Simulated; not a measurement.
# SnGe2O3: from a guess to a relaxed structure, part 4 of 4

Where does this trial cell of SnGe2O3 go when cell and atoms are let free?

DFT PBE, scalar-relativistic, plane waves, PAW.

## Step 5: Variant: basis.precision f64, mp_grid.grid [3, 3, 1], eigensolver.kind davidson

input.yaml reads:

```yaml
crystal:
  lattice:
    - [3.7100472211, 0.0, 0.0]
    - [0.0, 3.7100472211, 0.0]
    - [0.0, 0.0, 14.2157793222]
  atoms:
    - { symbol: Sn, position: [0.0, 0.0, 0.0840753442] }
    - { symbol: Sn, position: [0.0, 0.0, 0.7442569558] }
    - { symbol: Ge, position: [0.0, 0.0, 0.407422437] }
    - { symbol: Ge, position: [0.5, 0.5, 0.2657136662] }
    - { symbol: Ge, position: [0.5, 0.5, 0.587062925] }
    - { symbol: Ge, position: [0.5, 0.5, 0.9275770851] }
    - { symbol: O, position: [0.0, 0.5, 0.9980055205] }
    - { symbol: O, position: [0.0, 0.5, 0.3357818808] }
    - { symbol: O, position: [0.0, 0.5, 0.6581583921] }
    - { symbol: O, position: [0.5, 0.0, 0.9980055205] }
    - { symbol: O, position: [0.5, 0.0, 0.3357818808] }
    - { symbol: O, position: [0.5, 0.0, 0.6581583921] }
basis:
  ecutwfc: 420
  precision: f64
kpoints:
  mp_grid: { grid: [3, 3, 1] }
hamiltonian:
  xc: pbe
scf:
  occupations: { method: gaussian, width: 0.02 }
  eigensolver: { kind: davidson }
output:
  forces: true
  eigenvalues: true
  stress: true
```

Started as:

```console
dft run input.yaml --threads 1 --pin off --max-ram 2560MiB --backend cpu --events-out ev --progress --plain --runs-dir out
```

The log of the run:

```text
Warning: RAYON_NUM_THREADS=1 ignored (pool sized by the plan → 1); use --threads N
Engine: dft, x86_64-unknown-linux-gnu
Pseudopotentials: kind: paw
Pseudopotential: Sn, paw, valence charge 14, recommended cutoff 420 eV (normal), Sn.paw
Pseudopotential: Ge, paw, valence charge 14, recommended cutoff 420 eV (normal), Ge.paw
Pseudopotential: O, paw, valence charge 6, recommended cutoff 420 eV (normal), O.paw
Functional definition: PBE
  parameter kappa = 0.804
  parameter beta = 0.06672455060314922
  exchange = pbe_x(kappa = kappa, mu = beta*pi^2/3)
  correlation = pbe_c(beta = beta)
Crystal: 12 atoms, lattice volume = 195.672 Å³
Basis set: ecut = 420 eV, 3847 PW (Γ), exchange–correlation on 50×50×192 points (8 copies of the dense FFT grid, shifted against one another)
Bands: 72, of which v1, the nominal top of the filled ones, is band 60 counted from 1 (59 counted from 0)
Symmetry: 8 space group operations
Space group: P4mm (ITA 99), of the structure as read, at distance tolerance 5.8e-5 Å
k-points: 3 of 9
Non-local potential: Sn, projectors of the file, l = 0: 2, l = 1: 2, l = 2: 2, l = 3: 2
Non-local potential: Ge, projectors of the file, l = 0: 2, l = 1: 2, l = 2: 3, l = 3: 1
Non-local potential: O, projectors of the file, l = 0: 2, l = 1: 2, l = 2: 1
PAW form: soft (Blöchl's): semilocal exchange-correlation on the pseudo side does not see the compensation charge
PAW one-centre angular grid: Sn, 590 points (default); XC on 64 Gauss nodes
PAW one-centre angular grid: Ge, 590 points (default); XC on 64 Gauss nodes
PAW one-centre angular grid: O, 110 points (default); XC on 64 Gauss nodes
Initial density: superposition of atomic densities (neutral atoms: chi_scale 0, normalization atom), corrected by the library's trained network
Initial wavefunctions: pseudopotential atomic-orbital guess
Functional: x = pbe(κ = 0.804, μ = 0.2195149727645171), c = pbe(β = 0.06672455060314922)
SCF iter   1: F=—  HF=-32631.485082 eV  |F-HF|=—  |Δ(HF+E_count)|=         —  Δρ=3.07e-3  dr2=3.12e-2  ethr=1.77e-3  ⟨swp⟩=6.7  Hψ=870  notcnv=0
preconditioner: auto → Resta (q_TF=auto, 2.515 Å⁻¹)  ε∞=3.2  [insulator: Δε(μ)=1.409 eV  Ē_g=19.387 eV  σ=0.020 eV  W_gap=1.00  n_scr=58 (ndim 8)  ℏωp=29.1 eV  f_vac=0.034  D(μ)=0.00/eV (n_scr^D=0)  ε∞_Penn≈3.2]
SCF iter   2: F=—  HF=-32631.484046 eV  |F-HF|=—  |Δ(HF+E_count)|=   1.04e-3  Δρ=1.54e-3  dr2=4.67e-3  ethr=2.60e-5  ⟨swp⟩=6.7  Hψ=611  notcnv=0  defer=2
SCF iter   3: F=—  HF=-32631.484284 eV  |F-HF|=—  |Δ(HF+E_count)|=   2.39e-4  Δρ=8.24e-4  dr2=1.32e-3  ethr=3.89e-6  ⟨swp⟩=5.0  Hψ=523  notcnv=0  defer=1
automatic band count: iteration 3 solves 68 bands in place of 72: the levels show a gap, and the empty bands left out lie too high to hold charge; the band table lists the bands solved (type scf.n_extra_bands for more)
iter 4 solved again at ethr=1.03e-7 eV; its pass at ethr=1.10e-6 eV (dr2=1.24e-4 eV) is discarded
SCF iter   4: F=—  HF=-32631.484375 eV  |F-HF|=—  |Δ(HF+E_count)|=   9.10e-5  Δρ=2.54e-4  dr2=1.26e-4  ethr=1.03e-7  ⟨swp⟩=3.0  Hψ=885  notcnv=0
SCF iter   5: F=—  HF=-32631.484412 eV  |F-HF|=—  |Δ(HF+E_count)|=   3.63e-5  Δρ=1.15e-4  dr2=2.57e-5  ethr=1.03e-7  ⟨swp⟩=4.0  Hψ=456  notcnv=0
SCF iter   6: F=—  HF=-32631.484358 eV  |F-HF|=—  |Δ(HF+E_count)|=   5.32e-5  Δρ=4.91e-5  dr2=4.76e-6  ethr=2.14e-8  ⟨swp⟩=4.0  Hψ=474  notcnv=0
SCF iter   7: F=—  HF=-32631.484360 eV  |F-HF|=—  |Δ(HF+E_count)|=   1.71e-6  Δρ=1.57e-5  dr2=4.76e-7  ethr=3.97e-9  ⟨swp⟩=3.0  Hψ=433  notcnv=0
SCF iter   8: F=-32631.484361 eV  HF=-32631.484361 eV  |F-HF|=1.24e-8  |Δ(HF+E_count)|=   6.02e-7  Δρ=4.46e-6  dr2=3.67e-8  ethr=3.96e-10  ⟨swp⟩=4.3  Hψ=538  notcnv=0
SCF 1 converged in 8 iterations: F = -32631.484361 eV  dr2 = 3.67e-8
  Residual-converged pass: ⟨swp⟩=4.0  Hψ=523  notcnv=0  max |occ|·‖R‖ = 6.3e-6 eV (tolerance 6.7e-6 eV)  dr2=3.78e-8  dr2_onsite=3.19e-8  max |Δocc| = 0.0e0
SCF converged after 8 iterations
Free energy (F): -32631.484361 eV
Harris-Foulkes:  -32631.484361 eV  (|F-HF|=1.24e-8)
Internal energy: -32631.484361 eV  (E = F + TS)
E sigma→0 (E₀):  -32631.484361 eV
Fermi energy:    8.574686 eV
--- Per-component energies (eV) ---
  E_band       = -862.205027
  E_kinetic    = 1860.252183
  E_local      = -14275.616507  (includes V_loc(G=0)·N_el)
  E_nonlocal   = 1885.626010
  E_hartree    = 6413.178803
  E_xc         = -1507.181688
  E_vxc        = -1010.804081  (∫ρ·V_xc dr)
  E_paw        = -17285.566218  (= ΣΔE_a)
  E_vpaw       = -2148.028329  (= ΣTr[D̂ρ^β])
  E_aug_tail   = 0.015295  (compensation charges beyond the density's cutoff)
  E_ewald      = -9722.192238
  E_smearing   = -0.000000  (= −TS)
  E_closure    = -0.000000  (closes the sum)
  Σ components = -32631.484361   (vs F -32631.484361, Δ=0.00e0)
--- Forces (eV/Å), atoms counted from 1 ---
  atom   1  Sn    -0.00000000     0.00000000     0.07112106
  atom   2  Sn    -0.00000000     0.00000000     0.05701957
  atom   3  Ge    -0.00000000     0.00000000     0.02761057
  atom   4  Ge    -0.00000000     0.00000000    -0.05593237
  atom   5  Ge     0.00000000     0.00000000    -0.05231000
  atom   6  Ge     0.00000000     0.00000000    -0.05087139
  atom   7  O      0.00000000     0.00000000    -0.00823070
  atom   8  O      0.00000000     0.00000000     0.00297087
  atom   9  O     -0.00000000     0.00000000     0.00692351
  atom  10  O     -0.00000000     0.00000000    -0.00823070
  atom  11  O      0.00000000     0.00000000     0.00297087
  atom  12  O     -0.00000000     0.00000000     0.00692351
  max |Σ_I F_I| component: 3.52e-5 eV/Å
--- Stress (GPa, compression-positive) ---
       -0.136807       0.000000      -0.000000
        0.000000      -0.136807       0.000000
       -0.000000       0.000000      -0.204953
  P = ⅓ Tr σ = -0.1595 GPa (-1.595 kbar)
--- Band table (eV) ---
  k-point 0: bands = ["-16.4713", "-16.3821", "-16.3725", "-16.3673", "-16.3601", "-16.3451", "-16.3451", "-16.3346", "-16.3191", "-16.3073", "-16.3073", "-16.3068", "-16.3000", "-16.2951", "-16.2887", "-16.2887", "-16.2848", "-16.2848", "-16.2706", "-16.2683", "-13.1829", "-13.1252", "-12.8886", "-12.8680", "-12.8680", "-12.8396", "-12.8318", "-12.8102", "-12.8102", "-12.7818", "-11.9883", "-11.8260", "-11.7559", "-9.3689", "-9.0832", "-9.0197", "-0.7249", "-0.5889", "0.3946", "1.7351", "1.7351", "2.0050", "2.1201", "2.1201", "2.2015", "2.2015", "3.8727", "4.1201", "5.0403", "5.0973", "5.1749", "5.2186", "5.2186", "5.5475", "5.5475", "5.6173", "5.6173", "7.1403", "7.4027", "7.8674", "9.2819", "9.9922", "10.6640", "12.0112", "12.0112", "12.0631", "12.1282", "12.1282"]
  k-point 1: bands = ["-16.4426", "-16.3829", "-16.3645", "-16.3623", "-16.3546", "-16.3533", "-16.3420", "-16.3300", "-16.3245", "-16.3114", "-16.3106", "-16.3100", "-16.3090", "-16.3060", "-16.3029", "-16.2888", "-16.2881", "-16.2844", "-16.2640", "-16.2619", "-13.1377", "-13.0796", "-13.0432", "-12.9846", "-12.9035", "-12.8651", "-12.8468", "-12.8141", "-12.8073", "-12.7563", "-11.3526", "-11.0559", "-10.9873", "-10.0238", "-9.6913", "-9.6259", "-0.3568", "-0.1204", "0.2150", "1.2584", "1.7442", "1.8028", "2.4198", "2.4666", "2.6481", "2.8113", "2.8147", "2.8882", "4.1176", "4.1780", "4.1901", "4.3068", "4.5885", "4.6573", "5.1717", "6.1129", "6.2812", "7.2603", "7.3489", "7.4342", "10.5198", "10.7589", "11.1616", "11.5921", "11.9928", "12.3327", "13.0155", "13.1624"]
  k-point 2: bands = ["-16.4237", "-16.3889", "-16.3631", "-16.3620", "-16.3489", "-16.3463", "-16.3420", "-16.3343", "-16.3139", "-16.3121", "-16.3114", "-16.3085", "-16.3071", "-16.3048", "-16.3046", "-16.3023", "-16.2966", "-16.2859", "-16.2605", "-16.2587", "-13.1041", "-13.0700", "-13.0457", "-13.0111", "-12.9214", "-12.8973", "-12.8646", "-12.8399", "-12.8034", "-12.7457", "-10.9046", "-10.5554", "-10.4870", "-10.2021", "-9.8430", "-9.7765", "-1.1806", "-0.8901", "-0.8291", "-0.4253", "0.4300", "0.5175", "2.1826", "2.2556", "2.8410", "3.4935", "3.5319", "3.7944", "4.7254", "4.9560", "5.0365", "5.2589", "5.9081", "5.9345", "6.0611", "6.1510", "6.2192", "6.5916", "6.7394", "7.2099", "10.1509", "10.6282", "10.7489", "10.9330", "11.0441", "11.3909", "12.5944", "12.7008"]
```

Run time: 7.5 s. Hardware: 1 thread of Intel Xeon Platinum 8259CL at 2.50GHz (Skylake/Cascade Lake), shared host; peak memory 0.46 GiB.

```
    run     ending  energy change  pressure (GPa)  gap (eV)  force (eV/Å)  cycles     time
 step 4  converged              0             0.0      1.09          0.01       -  2.7 min
variant  converged  -3.3 meV/atom            -0.2      1.41          0.07       8    7.5 s
```

Changing the arithmetic precision, k-point mesh and solver moves the energy by -3.3 meV/atom, and the gap on the mesh goes from 1.09 to 1.41 eV and the largest force goes from 0.01 to 0.07 eV/Å. Sampling errors of the energy have no fixed sign. Of the settings changed, the mesh is the one that moves energies this far. A gap read on a mesh depends on which points the mesh holds, and a coarse mesh shifts the density too. The variant is not converged in its settings.

## Step 6: Outcome

The summary covers parts 1 to 4. Changes of volume or cell count from the first structure of part 1.

| quantity | value |
| --- | --- |
| symmetry at the end (tolerance 0.02 Å) | space group P4mm (No. 99) |
| conventional cell | a = 3.710 Å, b = 3.710 Å, c = 14.216 Å, α = 90.00°, β = 90.00°, γ = 90.00° |
| volume | 16.31 Å³/atom |
| energy over the elements (uncorrected; H, N, O, F and Cl as molecules), grey Sn | -1.11 eV/atom |
| gap on the mesh | 1.09 eV |

**Reading.** The space group P4mm (No. 99) is kept, and the volume per atom grows by 4.3 % from the first guess. It lies below the elements, which doesn't yet make it stable: competing phases were not computed in this session. No finished test with a distortion of lower symmetry is shown, so the end may be a saddle point.
